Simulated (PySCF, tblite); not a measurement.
**C₆H₉BrOSi: geometry, infrared bands and NMR shifts**

Aim: predict the infrared bands and NMR shifts of C₆H₉BrOSi (`C=CO[Si@@H]1CC=C(Br)C1`).

Computed with tblite 0.8.0 and PySCF 2.14.0, with density-fitted response routines of our own, on a single molecule in the gas phase. Atoms are numbered from 0 throughout.

### 1 The molecule as given

18 atoms, charge 0, multiplicity 1; geometry from: force field or distance geometry start.

Bonds of the start (Å): C0–C1 1.34, C1–O2 1.35, O2–Si3 1.73, Si3–C4 1.87, C4–C5 1.48, C5–C6 1.27, C6–Br7 1.95, C6–C8 1.48, C8–Si3 1.89, C0–H9 1.07, C0–H10 1.09, C1–H11 1.08, Si3–H12 1.43, C4–H13 1.11, C4–H14 1.10, C5–H15 1.13, C8–H16 1.10, C8–H17 1.10.

### 2 Relaxing the molecule with GFN2-xTB

The job: settings as JSON, then the geometry in Å.

```
{"job": {"kind": "relax", "xc": "GFN2-xTB", "basis": "xTB"}, "charge": 0, "multiplicity": 1}
C      3.647700    -0.379000    -0.505700
C      2.508100    -0.923400    -0.047300
O      1.428100    -0.153100     0.215900
Si    -0.038400    -0.085300    -0.705300
C     -0.823700     1.579200    -0.402400
C     -2.242500     1.169300    -0.351200
C     -2.533300    -0.040100    -0.077000
Br    -4.388700    -0.645600     0.027800
C     -1.442700    -1.002700     0.172100
H      4.521700    -0.962900    -0.710100
H      3.687900     0.691800    -0.689900
H      2.479400    -1.986200     0.137900
H      0.073700    -0.417600    -2.090000
H     -0.585100     2.241300    -1.266500
H     -0.437300     1.977000     0.552900
H     -3.033900     1.948200    -0.536500
H     -1.609900    -2.000000    -0.253800
H     -1.219800    -1.004300     1.252700
```

The run is started by

```sh
$ OMP_NUM_THREADS=1 python probes_run.py task.json out
```

The driver reads the jobs from task.json and runs them one after another.

Output:

```text
step      E/eV     max force
  0    -742.42700    4.626
  1    -742.67013    3.118
  2    -742.81911    0.762
  3    -742.86034    0.798
  4    -742.89349    0.718
  5    -742.91943    0.363
  6    -742.93239    0.252
  7    -742.94321    0.277
  8    -742.95123    0.207
  9    -742.95635    0.173
 10    -742.95930    0.121
 11    -742.96113    0.107
 12    -742.96244    0.101
 13    -742.96383    0.096
 14    -742.96557    0.129
 15    -742.96756    0.114
 16    -742.96934    0.087
 17    -742.97068    0.078
 18    -742.97170    0.083
 19    -742.97254    0.083
 20    -742.97330    0.065
 21    -742.97410    0.074
 22    -742.97509    0.084
 23    -742.97632    0.112
 24    -742.97768    0.110
 25    -742.97898    0.087
 26    -742.98015    0.104
 27    -742.98127    0.099
 28    -742.98235    0.081
 29    -742.98327    0.077
 30    -742.98394    0.055
 31    -742.98441    0.051
 32    -742.98488    0.065
 33    -742.98550    0.082
 34    -742.98639    0.085
 35    -742.98756    0.111
 36    -742.98883    0.111
 37    -742.99001    0.084
 38    -742.99120    0.114
 39    -742.99257    0.106
 40    -742.99402    0.108
 41    -742.99536    0.102
 42    -742.99661    0.083
 43    -742.99806    0.110
 44    -742.99997    0.120
 45    -743.00228    0.126
 46    -743.00470    0.133
 47    -743.00706    0.116
 48    -743.00932    0.163
 49    -743.01040    0.210
 50    -743.01295    0.133
 51    -743.01460    0.097
 52    -743.01657    0.093
 53    -743.01782    0.100
 54    -743.01945    0.083
 55    -743.02086    0.079
 56    -743.02220    0.074
 57    -743.02323    0.068
 58    -743.02378    0.081
 59    -743.02441    0.044
 60    -743.02497    0.051
 61    -743.02573    0.072
 62    -743.02676    0.080
 63    -743.02768    0.055
 64    -743.02818    0.048
 65    -743.02853    0.046
 66    -743.02887    0.053
 67    -743.02926    0.047
 68    -743.02960    0.042
 69    -743.02989    0.043
 70    -743.03016    0.045
 71    -743.03042    0.058
 72    -743.03066    0.045
 73    -743.03083    0.024
 74    -743.03095    0.025
 75    -743.03106    0.025
 76    -743.03124    0.034
 77    -743.03148    0.040
 78    -743.03186    0.049
 79    -743.03238    0.054
 80    -743.03300    0.053
 81    -743.03358    0.053
 82    -743.03409    0.052
 83    -743.03452    0.062
 84    -743.03501    0.079
 85    -743.03562    0.060
 86    -743.03670    0.071
 87    -743.03715    0.053
 88    -743.03787    0.052
 89    -743.03851    0.044
 90    -743.03885    0.042
 91    -743.03915    0.046
 92    -743.03944    0.040
 93    -743.03976    0.048
 94    -743.04010    0.048
 95    -743.04046    0.032
 96    -743.04068    0.033
 97    -743.04089    0.031
 98    -743.04112    0.031
 99    -743.04138    0.033
100    -743.04168    0.045
101    -743.04202    0.059
102    -743.04242    0.067
103    -743.04289    0.062
104    -743.04343    0.061
105    -743.04396    0.058
106    -743.04433    0.073
107    -743.04476    0.060
108    -743.04509    0.039
109    -743.04552    0.039
110    -743.04584    0.052
111    -743.04623    0.056
112    -743.04654    0.042
113    -743.04686    0.030
114    -743.04711    0.043
115    -743.04734    0.037
116    -743.04752    0.031
117    -743.04771    0.028
118    -743.04787    0.028
119    -743.04800    0.027
120    -743.04813    0.030
121    -743.04832    0.032
122    -743.04858    0.037
123    -743.04885    0.049
124    -743.04915    0.047
125    -743.04939    0.038
126    -743.04972    0.043
127    -743.04999    0.050
128    -743.05037    0.049
129    -743.05065    0.036
130    -743.05087    0.027
131    -743.05104    0.024
132    -743.05118    0.043
133    -743.05129    0.025
134    -743.05143    0.028
135    -743.05159    0.029
136    -743.05175    0.040
137    -743.05193    0.037
138    -743.05206    0.024
139    -743.05214    0.023
140    -743.05222    0.024
141    -743.05235    0.024
142    -743.05255    0.033
143    -743.05288    0.052
144    -743.05345    0.065
145    -743.05431    0.072
146    -743.05509    0.109
147    -743.05520    0.142
148    -743.05631    0.114
149    -743.05682    0.075
150    -743.05754    0.097
151    -743.05816    0.083
152    -743.05877    0.121
153    -743.05986    0.071
154    -743.06075    0.109
155    -743.06181    0.070
156    -743.06234    0.104
157    -743.06289    0.062
158    -743.06329    0.045
159    -743.06372    0.062
160    -743.06395    0.043
161    -743.06416    0.045
162    -743.06444    0.051
163    -743.06472    0.065
164    -743.06499    0.063
165    -743.06536    0.046
166    -743.06581    0.066
167    -743.06633    0.049
168    -743.06675    0.068
169    -743.06718    0.042
170    -743.06734    0.110
171    -743.06779    0.038
172    -743.06814    0.028
173    -743.06876    0.066
174    -743.06907    0.056
175    -743.06948    0.059
176    -743.06969    0.061
177    -743.06995    0.082
178    -743.07021    0.068
179    -743.07045    0.027
180    -743.07062    0.031
181    -743.07072    0.030
182    -743.07083    0.020
183    -743.07093    0.028
184    -743.07104    0.025
185    -743.07115    0.030
186    -743.07131    0.026
187    -743.07146    0.021
188    -743.07162    0.020
189    -743.07175    0.021
190    -743.07183    0.039
191    -743.07185    0.064
192    -743.07204    0.018
193    -743.07212    0.014
194    -743.07224    0.024
195    -743.07227    0.018
196    -743.07229    0.016
197    -743.07232    0.010
198    -743.07234    0.009
```

The steps of the relaxation: (not every step is listed)

| step | energy from step 0 (eV) | largest force (eV/Å) |
| --- | --- | --- |
| 0 | 0.0000 | 4.6256 |
| 1 | -0.2431 | 3.1185 |
| 2 | -0.3921 | 0.7619 |
| 3 | -0.4333 | 0.7977 |
| 4 | -0.4665 | 0.7178 |
| 5 | -0.4924 | 0.3629 |
| 6 | -0.5054 | 0.2521 |
| 7 | -0.5162 | 0.2766 |
| 8 | -0.5242 | 0.2067 |
| 26 | -0.5531 | 0.1040 |
| 44 | -0.5730 | 0.1200 |
| 62 | -0.5998 | 0.0797 |
| 80 | -0.6060 | 0.0529 |
| 98 | -0.6141 | 0.0307 |
| 116 | -0.6205 | 0.0307 |
| 134 | -0.6244 | 0.0283 |
| 152 | -0.6318 | 0.1206 |
| 170 | -0.6403 | 0.1099 |
| 188 | -0.6446 | 0.0195 |
| 193 | -0.6451 | 0.0145 |
| 194 | -0.6452 | 0.0240 |
| 195 | -0.6453 | 0.0179 |
| 196 | -0.6453 | 0.0156 |
| 197 | -0.6453 | 0.0102 |
| 198 | -0.6453 | 0.0085 |

Close pairs (by a distance rule), those that changed most:

| bond | before (Å) | after (Å) | change (Å) |
| --- | --- | --- | --- |
| O2–Si3 | 1.733 | 1.623 | -0.110 |
| C5–C6 | 1.274 | 1.322 | +0.048 |
| C5–H15 | 1.126 | 1.079 | -0.046 |
| C6–Br7 | 1.955 | 1.914 | -0.041 |
| Si3–H12 | 1.428 | 1.465 | +0.037 |
| Si3–C4 | 1.865 | 1.899 | +0.034 |
| C4–H13 | 1.114 | 1.089 | -0.025 |
| C0–C1 | 1.344 | 1.320 | -0.023 |

The next job starts from the end point, and lists it.

### 3 Infrared spectrum with GFN2-xTB

The job: settings as JSON, then the geometry in Å.

```
{"job": {"kind": "ir", "xc": "GFN2-xTB", "basis": "xTB"}, "charge": 0, "multiplicity": 1}
C      3.567586    -0.531976     0.237631
C      2.518711    -0.716052    -0.542494
O      1.403983     0.042856    -0.443718
Si    -0.082607    -0.103098    -1.078402
C     -0.944305     1.576233    -0.865550
C     -2.181552     1.253072    -0.088288
C     -2.345789     0.006620     0.319883
Br    -3.879426    -0.521084     1.335633
C     -1.335844    -1.047513     0.012789
H      4.446854    -1.137980     0.131869
H      3.569106     0.227068     0.998961
H      2.492768    -1.475962    -1.313376
H     -0.054766    -0.628478    -2.445926
H     -1.216588     2.049554    -1.808189
H     -0.345723     2.303206    -0.314570
H     -2.892900     2.036070     0.126165
H     -1.818171    -1.892230    -0.480792
H     -0.910095    -1.433990     0.941958
```

Output:

```text
mode    cm-1     km/mol
  1      24.8      0.50
  2      42.0      0.80
  3      59.5      1.89
  4     104.8      2.38
  5     171.2      5.37
  6     190.7      0.69
  7     219.7      2.47
  8     243.8      6.23
  9     290.3      5.84
 10     387.8      0.05
 11     397.1      3.27
 12     466.4      9.39
 13     599.4     74.27
 14     667.1     49.78
 15     674.6     49.42
 16     696.7     15.74
 17     715.4     48.56
 18     734.9     66.08
 19     744.1     38.65
 20     801.5    114.04
 21     823.2    101.01
 22     842.5     23.09
 23     844.8     41.34
 24     996.1     55.90
 25    1003.5     20.65
 26    1022.7    102.52
 27    1046.9     27.61
 28    1086.3      1.42
 29    1105.2     19.94
 30    1193.4    535.31
 31    1209.5     93.67
 32    1229.4     11.93
 33    1270.9     24.22
 34    1306.4      4.65
 35    1370.4     35.81
 36    1450.4      0.31
 37    1452.5     13.58
 38    1697.7    183.44
 39    1701.2     13.60
 40    2251.1    306.51
 41    2954.6     14.58
 42    2967.2     21.19
 43    2985.1     14.21
 44    2995.7     22.27
 45    3034.3     52.20
 46    3087.8     35.67
 47    3130.6      2.89
 48    3170.3     23.21
```

Which atoms move in the most intense modes:

| cm⁻¹ | km/mol | atoms |
| --- | --- | --- |
| 599 | 74.3 | H12 83 % |
| 802 | 114.0 | Si3 29 %, H15 16 % |
| 823 | 101.0 | C4 22 %, Si3 17 %, C8 16 %, C6 14 % |
| 1023 | 102.5 | O2 24 %, H9 23 %, C0 17 %, H10 14 % |
| 1193 | 535.3 | O2 47 %, C1 34 % |
| 1210 | 93.7 | H16 30 %, H17 23 %, C8 21 % |
| 1698 | 183.4 | C1 50 %, C0 41 % |
| 2251 | 306.5 | H12 97 % |

### 4 Shielding tensors: PBE0/pcSseg-1

Settings changed since step 3:

```diff
@@ -1,2 +1,2 @@
-{"job": {"kind": "ir", "xc": "GFN2-xTB", "basis": "xTB"}, "charge": 0, "multiplicity": 1}
+{"job": {"kind": "nmr", "xc": "PBE0", "basis": "pcSseg-1"}, "charge": 0, "multiplicity": 1}
 C      3.567586    -0.531976     0.237631
```

Level: GIAO PBE0/pcSseg-1 NMR shielding, non-relativistic, gas phase.

Output:

```text
coarse grid: 72256 points
cycle   1  E = -3171.7139019785  dE =  1.395e-01  |g| = 9.803e-01  |ddm| = 4.122e+00
cycle   2  E = -3171.6227972957  dE =  9.110e-02  |g| = 1.054e+00  |ddm| = 1.329e+00
cycle   3  E = -3171.8124428817  dE = -1.896e-01  |g| = 2.643e-01  |ddm| = 1.013e+00
cycle   4  E = -3171.8240963363  dE = -1.165e-02  |g| = 8.100e-02  |ddm| = 2.331e-01
cycle   5  E = -3171.8254710427  dE = -1.375e-03  |g| = 2.495e-02  |ddm| = 8.251e-02
cycle   6  E = -3171.8256187829  dE = -1.477e-04  |g| = 6.353e-03  |ddm| = 2.344e-02
cycle   7  E = -3171.8256279309  dE = -9.148e-06  |g| = 1.230e-03  |ddm| = 5.743e-03
final grid: 151808 points
cycle   8  E = -3171.8256689897  dE =  3.169e-07  |g| = 1.767e-03  |ddm| = 3.250e-03
cycle   9  E = -3171.8256676887  dE =  1.301e-06  |g| = 2.920e-03  |ddm| = 3.689e-03
cycle  10  E = -3171.8256697056  dE = -2.017e-06  |g| = 3.149e-04  |ddm| = 2.393e-03
cycle  11  E = -3171.8256697304  dE = -2.483e-08  |g| = 3.733e-05  |ddm| = 3.124e-04
cycle  12  E = -3171.8256697306  dE = -2.124e-10  |g| = 9.586e-06  |ddm| = 3.420e-05
converged SCF energy = -3171.8256697306

GIAO shielding tensors (ppm)
atom      isotropic    diamagn.    paramagn.     s11        s22        s33       span
  0 C       84.894     254.074    -169.179    -21.367    114.419    161.630    182.997
  1 C       34.705     249.916    -215.211    -73.682     71.669    106.129    179.811
  2 O      211.574     400.821    -189.247    133.912    206.978    293.832    159.919
  3 Si     341.144     881.235    -540.091    296.695    342.668    384.070     87.374
  4 C      164.335     255.848     -91.513    148.961    159.052    184.991     36.030
  5 C       47.481     253.477    -205.996    -55.626     69.319    128.751    184.377
  6 C       41.338     255.942    -214.605    -51.653     84.937     90.729    142.382
  7 Br    1999.228    3120.897   -1121.669   1484.091   1613.274   2900.318   1416.227
  8 C      156.243     255.181     -98.938    138.791    146.886    183.052     44.261
  9 H       27.117      26.991       0.126     24.787     26.168     30.394      5.607
 10 H       26.710      31.697      -4.987     23.677     25.122     31.331      7.655
 11 H       25.160      28.519      -3.358     22.043     24.507     28.931      6.889
 12 H       26.180      29.506      -3.326     22.888     24.677     30.974      8.086
 13 H       29.864      30.010      -0.146     25.509     27.613     36.469     10.960
 14 H       29.773      32.455      -2.682     25.808     27.258     36.253     10.446
 15 H       25.501      30.546      -5.045     21.739     24.709     30.056      8.317
 16 H       29.945      30.389      -0.444     24.913     30.122     34.801      9.887
 17 H       29.703      32.322      -2.618     25.175     29.530     34.404      9.229
```

Wall time 1.9 min (1 thread of Arm Neoverse N1, shared host); peak memory 1 GiB.

The references, computed at this level on geometries of the same kind, shield at (ppm): 1H TMS 31.72, 13C TMS 186.9, 29Si TMS 349.2, 17O H2O 336.1, 79Br HBr 2622. Their shielding less the atom's gives the shift. The references are single molecules in the gas phase, so shifts against H2O, NH3, PH3, H3PO4 or CFCl3 are not on the usual liquid scales and can be off by tens of ppm.

| atoms | environment | σ (ppm) | δ (ppm) | δ scaled to CDCl3 |
| --- | --- | --- | --- | --- |
| C1 | alkene carbon bearing oxygen | 34.7 | 152.2 | 146.7 |
| C6 | fully substituted alkene carbon | 41.3 | 145.6 | 125.3 |
| C5 | alkene CH | 47.5 | 139.4 | 134.2 |
| C0 | β carbon of an enol-ether or enamine type C=C | 84.9 | 102.0 | 97.7 |
| C8 | allylic sp3 CH2 bonded to Si | 156.2 | 30.7 | 28.0 |
| C4 | allylic sp3 CH2 bonded to Si | 164.3 | 22.6 | 20.1 |
| H11 | hydrogen on an alkene carbon bearing oxygen | 25.16 | 6.56 | 6.29 |
| H15 | hydrogen on an alkene CH | 25.50 | 6.22 | 5.97 |
| H12 | hydrogen on a silicon bonded to 2 C, O, in a 5-membered ring | 26.18 | 5.54 | – |
| H10 | hydrogen on a β carbon of an enol-ether or enamine type C=C | 26.71 | 5.01 | 4.83 |
| H9 | hydrogen on a β carbon of an enol-ether or enamine type C=C | 27.12 | 4.60 | 4.44 |
| H17 | hydrogen on an allylic sp3 CH2 bonded to Si | 29.70 | 2.01 | 2.00 |
| H14 | hydrogen on an allylic sp3 CH2 bonded to Si | 29.77 | 1.94 | 1.94 |
| H13 | hydrogen on an allylic sp3 CH2 bonded to Si | 29.86 | 1.85 | 1.85 |
| H16 | hydrogen on an allylic sp3 CH2 bonded to Si | 29.95 | 1.77 | 1.78 |
| O2 | oxygen bonded to C, Si | 211.6 | 124.5 | – |
| Si3 | silicon bonded to 2 C, O, H, in a 5-membered ring | 341.1 | 8.0 | – |
| Br7 | bromine bonded to C | 1999 | 623 | – |

The scaled column applies a straight-line fit of computed shieldings to shifts measured in CDCl3, with any fitted terms for Cl, Br or S neighbours (root-mean-square error 0.16 ppm for H, 1.9 ppm for C).

Charges from the same density, by scheme (e):

| atoms | Mulliken | IAO | Hirshfeld | ESP fit |
| --- | --- | --- | --- | --- |
| C0 | -0.21 | -0.38 | -0.14 | -0.57 |
| C1 | 0.09 | 0.06 | 0.03 | 0.07 |
| O2 | -0.58 | -0.58 | -0.19 | -0.30 |
| Si3 | 1.06 | 1.15 | 0.45 | 0.54 |
| C4 | -0.51 | -0.56 | -0.16 | -0.13 |
| C5 | 0.00 | -0.15 | -0.06 | -0.02 |
| C6 | -0.29 | -0.06 | 0.00 | -0.22 |
| Br7 | -0.11 | -0.03 | -0.05 | -0.07 |
| C8 | -0.42 | -0.58 | -0.18 | -0.10 |

Mayer bond orders: C0–C1 1.95, C1–O2 0.95, O2–Si3 0.96, Si3–C4 0.89, C4–C5 1.04, C5–C6 1.80, C6–Br7 1.04, C6–C8 1.05, C8–Si3 0.84.

Ring of atoms Si3, C4, C5, C6, C8: NICS(0) -2.2, NICS(1) -2.6, NICS(1)zz -0.2 ppm (means of both faces).

Orbitals, density, ELF and potential are computed afterwards from the orbital file.

Frontier orbitals at PBE0/pcSseg-1, with the share of their density that lies nearest to each atom:

| orbital | energy (eV) | lies on |
| --- | --- | --- |
| HOMO | -6.94 | Br7 36 %; C5 26 %; C6 20 % |
| LUMO | 0.17 | C6 27 %; Br7 21 %; C5 16 % |

ELF in a plane through or near 7 of the atoms.

Ten even steps from '0' (0.00) to '9' (1.00):
```
0000000000000000000000000000
0000000000000000000000000000
0000000000000000000000000000
0000000000000024100000000000
0000000000000499720000000000
0000000000000499930153000000
0000013310240079753999100000
0000025520573036685999200000
0000346651787124575897000000
0007994273787211166520000000
0009997295576121266511220000
0008997786121145774757763000
0002884575000267686856874000
0000111354000699643623874000
0000000010000899501767862000
0000000000000587201788741000
0000000000000000001676310000
0000000000000000000233100000
0000000000000000000000000000
0000000000000000000000000000
```
The map spans 14.4 Å across and 9.5 Å up, centred on the molecule. Atoms in the plane (x, y in Å): C0 (-3.6, 0.0), C5 (2.4, 0.7), C6 (2.3, -0.6), H9 (-4.6, -0.3), H14 (0.8, 2.1), H15 (3.3, 1.2), H17 (0.6, -1.9).

On the surface of density 0.002 e/bohr³ the electrostatic potential runs from -0.77 V near O2 to 1.30 V near H11.

### 5 Outcome

```
                                 quantity                                                     value
strongest single infrared mode (GFN2-xTB)                                     1193 cm⁻¹, 535 km/mol
             zero-point energy (GFN2-xTB)                                             82.1 kcal/mol
   13C shifts against TMS (PBE0/pcSseg-1)                152.2, 145.6, 139.4, 102.0, 30.7, 22.6 ppm
    1H shifts against TMS (PBE0/pcSseg-1)  6.56, 6.22, 5.54, 5.01, 4.60, 2.01, 1.94, 1.85, 1.77 ppm
   17O shifts against H2O (PBE0/pcSseg-1)                                                 124.5 ppm
  29Si shifts against TMS (PBE0/pcSseg-1)                                                   8.0 ppm
  79Br shifts against HBr (PBE0/pcSseg-1)                                                   623 ppm
    surface potential, least and greatest                                        -0.77 V and 1.30 V
```

**Reading.** The optimisation took 198 steps and gained 0.645 eV; among the close pairs (by a distance rule), O2–Si3 changed most, from 1.733 to 1.623 Å. All 48 modes are real, so the xTB geometry is a minimum. The strongest single mode, at 1193 cm⁻¹, moves mainly O2 and C1. Unscaled tight-binding wavenumbers are off by several per cent, some by more. Its intensities can rank the bands wrongly. C6 stands next to heavy halogen, whose spin-orbit shielding this run leaves out, so the computed shift lies too far downfield, most of all for carbon beside Br or I. At PBE0/pcSseg-1: The largest span, 1416 ppm, is at Br7, where the paramagnetic term is -1122 ppm. Spin-orbit coupling is left out, which matters for shieldings and couplings at and beside the heavy atoms.
